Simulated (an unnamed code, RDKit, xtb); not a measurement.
# C6H11N: which of the isomers drawn lies lowest?, part 2 of 2

A sample of isomers of C6H11N is drawn. Aim: find which of them has the lowest free energy at 298.15 K, then its properties. The sample is small against all isomers, and the most stable one of this formula need not be in it.

xtb, the unnamed code and PySCF; isolated molecules. The steps go on from the part before.

## (9) The final energy

Each finalist gets a single point at CCSD(T)/def2-SVP + MP2/def2-TZVPP - MP2/def2-SVP.

c815a, CCSD(T)/def2-SVP:

The input, input.yaml:

```yaml
crystal:
  periodic: [false, false, false]
  atoms:
    - symbol: C
      position_ang: [-1.543566, -0.446763, 1.455870]
    - symbol: C
      position_ang: [-0.363940, 0.520811, 1.442276]
    - symbol: C
      position_ang: [0.497670, 0.371199, 0.224997]
    - symbol: C
      position_ang: [0.122541, -0.307721, -0.864747]
    - symbol: C
      position_ang: [-1.217482, -0.967469, -0.998901]
    - symbol: C
      position_ang: [-2.194328, -0.490831, 0.070986]
    - symbol: N
      position_ang: [-2.435471, -0.109027, 2.548534]
    - symbol: H
      position_ang: [-2.867674, 0.797667, 2.369779]
    - symbol: H
      position_ang: [-3.200619, -0.779321, 2.598420]
    - symbol: H
      position_ang: [-1.139087, -1.455233, 1.664569]
    - symbol: H
      position_ang: [0.229986, 0.384637, 2.360815]
    - symbol: H
      position_ang: [-0.747001, 1.559404, 1.498886]
    - symbol: H
      position_ang: [1.484810, 0.845062, 0.247084]
    - symbol: H
      position_ang: [0.816021, -0.394195, -1.708174]
    - symbol: H
      position_ang: [-1.627216, -0.781954, -2.006426]
    - symbol: H
      position_ang: [-1.091355, -2.065391, -0.937745]
    - symbol: H
      position_ang: [-2.549532, 0.526546, -0.177261]
    - symbol: H
      position_ang: [-3.086185, -1.139145, 0.097703]
basis:
  gaussian: {orbitals: def2-SVP}
correlation: {method: ccsd_t, frozen_orbitals: {C: 1, H: 0, "N": 1}}
```

On the command line:

```sh
$ dft run input.yaml --threads 4 --pin off --max-ram 7830MiB --events-out events.jsonl --progress --plain --runs-dir runs
```

Output, cut to the lines that bear on the results:

```text
Warning: RAYON_NUM_THREADS=4 ignored (pool sized by the plan → 4); use --threads N
Functional definition: HF
  name "HF"
[...]
1593 factors; integrals over basis functions are off by at most 1.4e-3 eV
[...]
mean field -7832.42084722 eV, -287.8361571297 hartree, gradient 2.1e-6 eV, S^2 0.000000; 0 other end points of the search recorded, 0 dependent functions left out
7 core orbitals not correlated: weight in the atoms' cores, before any rotation towards them, 1.000 or more for the frozen orbitals, at most 0.000 for the correlated occupied ones
reference -7832.42084722 eV, -287.8361571297 hartree; 20, 20 occupied and 126, 126 virtual orbitals, 1593 factors
second order -27.15234133 eV of doubles, -0.00000000 eV of singles
cycle   1  -28.30291512 eV  change    -1.2e0 eV  update   1.0e-1
[...]
cycle   8  -29.14790094 eV  change    2.5e-5 eV  update   4.6e-5
perturbative correction -0.98967258 eV, -0.0363697966 hartree
Total energy: -7862.55842074 eV, -288.9436925288 hartree
```

Run time: 37 s. Hardware: 4 threads of Arm Neoverse V1, shared host; peak memory 1.6 GiB.

## (10) c815a at MP2/def2-TZVPP

The input, input.yaml:

```yaml
crystal:
  periodic: [false, false, false]
  atoms:
    - {symbol: C, position_ang: [-1.543566, -0.446763, 1.455870]}
    - {symbol: C, position_ang: [-0.363940, 0.520811, 1.442276]}
    - {symbol: C, position_ang: [0.497670, 0.371199, 0.224997]}
    - {symbol: C, position_ang: [0.122541, -0.307721, -0.864747]}
    - {symbol: C, position_ang: [-1.217482, -0.967469, -0.998901]}
    - {symbol: C, position_ang: [-2.194328, -0.490831, 0.070986]}
    - {symbol: "N", position_ang: [-2.435471, -0.109027, 2.548534]}
    - {symbol: H, position_ang: [-2.867674, 0.797667, 2.369779]}
    - {symbol: H, position_ang: [-3.200619, -0.779321, 2.598420]}
    - {symbol: H, position_ang: [-1.139087, -1.455233, 1.664569]}
    - {symbol: H, position_ang: [0.229986, 0.384637, 2.360815]}
    - {symbol: H, position_ang: [-0.747001, 1.559404, 1.498886]}
    - {symbol: H, position_ang: [1.484810, 0.845062, 0.247084]}
    - {symbol: H, position_ang: [0.816021, -0.394195, -1.708174]}
    - {symbol: H, position_ang: [-1.627216, -0.781954, -2.006426]}
    - {symbol: H, position_ang: [-1.091355, -2.065391, -0.937745]}
    - {symbol: H, position_ang: [-2.549532, 0.526546, -0.177261]}
    - {symbol: H, position_ang: [-3.086185, -1.139145, 0.097703]}
basis:
  gaussian: {orbitals: def2-TZVPP}
correlation: {method: mp2, frozen_orbitals: {C: 1, H: 0, "N": 1}}
```

On the command line:

```sh
$ dft run input.yaml --threads 4 --pin off --max-ram 7830MiB --events-out events.jsonl --progress --plain --runs-dir runs
```

Output:

```text
Warning: RAYON_NUM_THREADS=4 ignored (pool sized by the plan → 4); use --threads N
[... 2 set-up lines as earlier in the session ...]
  exchange = exact_x
  correlation = 0
2184 factors; integrals over basis functions are off by at most 1.1e-3 eV
mean field evaluation 1: about -7834.7156 eV, gradient 4.7e1 eV
mean field evaluation 2: about -7835.0693 eV, gradient 4.7e1 eV
mean field evaluation 4: about -7840.9332 eV, gradient 5.3e0 eV
mean field evaluation 8: about -7841.0276 eV, gradient 2.8e-1 eV
mean field -7841.02793200 eV, -288.1524616614 hartree, gradient 1.4e-6 eV, S^2 0.000000; 0 other end points of the search recorded, 0 dependent functions left out
7 core orbitals not correlated: weight in the atoms' cores, before any rotation towards them, 1.000 or more for the frozen orbitals, at most 0.000 for the correlated occupied ones
reference -7841.02793200 eV, -288.1524616614 hartree; 20, 20 occupied and 344, 344 virtual orbitals, 2184 factors
second order -33.13863641 eV of doubles, -0.00000000 eV of singles
Total energy: -7874.16656841 eV, -289.3702840871 hartree
```

It took 11 s on 4 threads of Arm Neoverse V1, shared host; peak memory 1.5 GiB.

## (11) c560a at CCSD(T)/def2-SVP

The input, input.yaml:

```yaml
basis:
  gaussian: {orbitals: def2-SVP}
crystal:
  periodic: [false, false, false]
  atoms:
    - symbol: C
      position_ang: [-0.453962, 1.141962, 1.665346]
    - symbol: C
      position_ang: [-1.414614, 1.215514, 0.502406]
    - symbol: C
      position_ang: [-0.854371, 1.011252, -0.898873]
    - symbol: C
      position_ang: [-0.783561, -0.513185, -1.077284]
    - symbol: C
      position_ang: [-0.547389, -1.078445, 0.332121]
    - symbol: C
      position_ang: [-1.216184, -0.079139, 1.268509]
    - symbol: "N"
      position_ang: [-0.716657, 1.749221, 2.932774]
    - symbol: H
      position_ang: [-1.655965, 1.524930, 3.252093]
    - symbol: H
      position_ang: [-0.667385, 2.764020, 2.860612]
    - symbol: H
      position_ang: [0.612896, 1.148051, 1.399078]
    - symbol: H
      position_ang: [-2.326068, 1.805656, 0.641985]
    - symbol: H
      position_ang: [0.150246, 1.461850, -0.985541]
    - symbol: H
      position_ang: [-1.481306, 1.490147, -1.665789]
    - symbol: H
      position_ang: [-1.755728, -0.875507, -1.450815]
    - symbol: H
      position_ang: [-0.020328, -0.830907, -1.805172]
    - symbol: H
      position_ang: [-0.966603, -2.089087, 0.447682]
    - symbol: H
      position_ang: [0.530954, -1.156631, 0.551424]
    - symbol: H
      position_ang: [-1.984736, -0.438013, 1.961478]
magnetization: {spin_polarized: false, initial_magnetization: 0}
correlation: {method: ccsd_t, frozen_orbitals: {C: 1, H: 0, "N": 1}}
```

On the command line:

```sh
$ dft run input.yaml --threads 4 --pin off --max-ram 7830MiB --events-out events.jsonl --progress --plain --runs-dir runs
```

Output, cut to the lines that bear on the results:

```text
Warning: RAYON_NUM_THREADS=4 ignored (pool sized by the plan → 4); use --threads N
[... 2 set-up lines as earlier in the session ...]
[...]
1592 factors; integrals over basis functions are off by at most 1.4e-3 eV
[...]
mean field -7831.70969683 eV, -287.8100228349 hartree, gradient 7.6e-7 eV, S^2 0.000000; 0 other end points of the search recorded, 0 dependent functions left out
7 core orbitals not correlated: weight in the atoms' cores, before any rotation towards them, 1.000 or more for the frozen orbitals, at most 0.000 for the correlated occupied ones
reference -7831.70969683 eV, -287.8100228349 hartree; 20, 20 occupied and 126, 126 virtual orbitals, 1592 factors
second order -27.36408774 eV of doubles, -0.00000000 eV of singles
cycle   1  -28.43519123 eV  change    -1.1e0 eV  update   1.0e-1
[...]
cycle   8  -29.24439600 eV  change    5.9e-6 eV  update   4.0e-5
perturbative correction -0.98057528 eV, -0.0360354768 hartree
Total energy: -7861.93466810 eV, -288.9207700419 hartree
```

Wall time 37 s (4 threads of Arm Neoverse V1, shared host); peak memory 1.6 GiB.

## (12) Free energies and the winner

Energies in kcal/mol from c815a; G adds the thermal terms to the CCSD(T)/def2-SVP + MP2/def2-TZVPP - MP2/def2-SVP energy. The columns left of the relaxed level are at the tight-binding geometries.

| label | SMILES | spin | GFN2-xTB | HF/STO-3G | r2SCAN-D4/def2-SVP | PBE0-D3(BJ)/def2-SVP | HF/def2-SVP | MP2/def2-SVP | CCSD(T)/def2-SVP + MP2/def2-TZVPP - MP2/def2-SVP | G | share at equilibrium | T1 |
| --- | --- | --- | --- | --- | --- | --- | --- | --- | --- | --- | --- | --- |
| c815a | N[C@@H]1CC=CCC1 | singlet | 0.0 | 0.0 | 0.0 | 0.0 | 0.0 | 0.0 | 0.0 | 0.0 | 100.0 % | 0.009 |
| c560a | N[C@@H]1[C@H]2CCC[C@@H]12 | singlet | 0.3 | 2.6 | 12.4 | 10.5 | 16.4 | 11.5 | 15.4 | 15.9 | < 0.1 % | 0.008 |
| c349a | C=C[C@@H]1CC[C@H]1N | singlet | 19.4 | 29.3 | 26.4 | 24.8 | 24.8 | 25.0 | 23.6 | 21.5 | < 0.1 % | 0.009 |

Lowest found: c815a, `N[C@@H]1CC=CCC1`, a singlet. Some bond lengths: C1–C2 1.526 Å, C2–C3 1.499 Å, C3–C4 1.338 Å, C4–C5 1.500 Å, C1–C6 1.531 Å, C5–C6 1.525 Å, C1–N7 1.450 Å, N7–H8 1.020 Å, N7–H9 1.018 Å, C1–H10 1.106 Å, C2–H11 1.102 Å, C2–H12 1.108 Å, C3–H13 1.095 Å, C4–H14 1.095 Å, C5–H15 1.103 Å, C5–H16 1.107 Å. Some angles: C1–C2–C3 112.9°, C2–C1–C6 109.8°, C2–C1–N7 109.5°, C6–C1–N7 115.3°, C2–C3–C4 123.4°, C3–C4–C5 123.1°, C4–C5–C6 111.8°, C1–C6–C5 111.8°, C1–C2–H11 109.3°, C1–C2–H12 109.1°.

```xyz
18

C    -1.5436   -0.4468    1.4559
C    -0.3639    0.5208    1.4423
C     0.4977    0.3712    0.2250
C     0.1225   -0.3077   -0.8647
C    -1.2175   -0.9675   -0.9989
C    -2.1943   -0.4908    0.0710
N    -2.4355   -0.1090    2.5485
H    -2.8677    0.7977    2.3698
H    -3.2006   -0.7793    2.5984
H    -1.1391   -1.4552    1.6646
H     0.2300    0.3846    2.3608
H    -0.7470    1.5594    1.4989
H     1.4848    0.8451    0.2471
H     0.8160   -0.3942   -1.7082
H    -1.6272   -0.7820   -2.0064
H    -1.0914   -2.0654   -0.9377
H    -2.5495    0.5265   -0.1773
H    -3.0862   -1.1391    0.0977
```

## (13) Outcome

The summary covers parts 1 to 2.

| quantity | value |
| --- | --- |
| lowest structure found | N[C@@H]1CC=CCC1, singlet |
| next finalist | N[C@@H]1[C@H]2CCC[C@@H]12, singlet, 15.9 kcal/mol higher in G |
| share at equilibrium, among the finalists | 100.0 % |
| funnel | 44 starts, 42 minima at GFN2-xTB, 18 screening runs, 3 relaxed, 3 ranked |

What this shows: `N[C@@H]1CC=CCC1` comes out lowest. The margin of 15.9 kcal/mol over the next finalist is beyond the usual error of the last level; it says nothing of structures that weren't ranked. GFN2-xTB, HF/STO-3G, r2SCAN-D4/def2-SVP, PBE0-D3(BJ)/def2-SVP, HF/def2-SVP and MP2/def2-SVP already put its bonding pattern lowest among the structures in one piece. 14 minima inside the window were never screened. Lowest found is not proven lowest: the search is finite, and each finalist counts with one conformer. Only 14 drawn patterns were tried, so whole families of isomers are missing, and the result ranks this sample alone. The lowest isomer need not be the one that is made and kept in a bottle, which depends on barriers.
